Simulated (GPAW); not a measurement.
Crystal: Fe3Si.

```
Fe Si
1.0
     2.83564    0.00000    0.00000
     0.00000    2.83564    0.00000
     0.00000    0.00000    5.50704
Fe Si
3 1
Direct
  0.50000 0.50000 0.24224
  0.00000 0.00000 0.50000
  0.50000 0.50000 0.75777
  0.00000 0.00000 0.00000
```

Measurements of this composition are mostly on another form, of space group No. 225.

Base run:

```yaml
Program: GPAW 26.7.0
Functional: PBEsol
Potentials_or_basis: PAW data sets generated in the run's folder for this functional
Cutoff: 600 eV
Basis: pw
k_mesh: 8 × 8 × 4
Occupations: fermi-dirac, width 0.05 eV
Spin: collinear spin, ferromagnetic start
Starting_moments: "[3.0, 3.0, 3.0, 0.0] μB"
```

Its results: pressure -6.1 GPa; net moment 4.94 μB per cell; site moments Fe +1.22, +2.61; Si -0.05 μB; largest force 0.113 eV/Å.

Question: After a change of settings the same cell gave: pressure -15.9 GPa; net moment 4.54 μB per cell; site moments Fe +1.03, +2.55; Si -0.04 μB; largest force 0.151 eV/Å. Which change was it?
A. k mesh from 8 × 8 × 4 to 7 × 7 × 4
B. functional from PBEsol to LDA; potentials or basis from PAW data sets generated in the run's folder for this functional to the program's PAW data sets (release 1.2.1) made for this functional
C. k mesh from 8 × 8 × 4 to 7 × 7 × 4; hubbard terms from none to Fe d U = 2 eV
D. k mesh from 8 × 8 × 4 to 9 × 9 × 5

Answer: B.

Not every run made on this cell is shown here.

Wall times with 4 atoms in the input: PBEsol single point, 3.3 min; LDA band structure, 3.4 min; PBEsol+U band structure (4 runs), 4.1 to 4.7 min each; PBEsol band structure (2 runs), 4 to 4.8 min each. They ran on one thread of Arm Neoverse V1 or Arm Neoverse V2. Each time covers all that its run computed. The hosts were shared, so the times are rough.
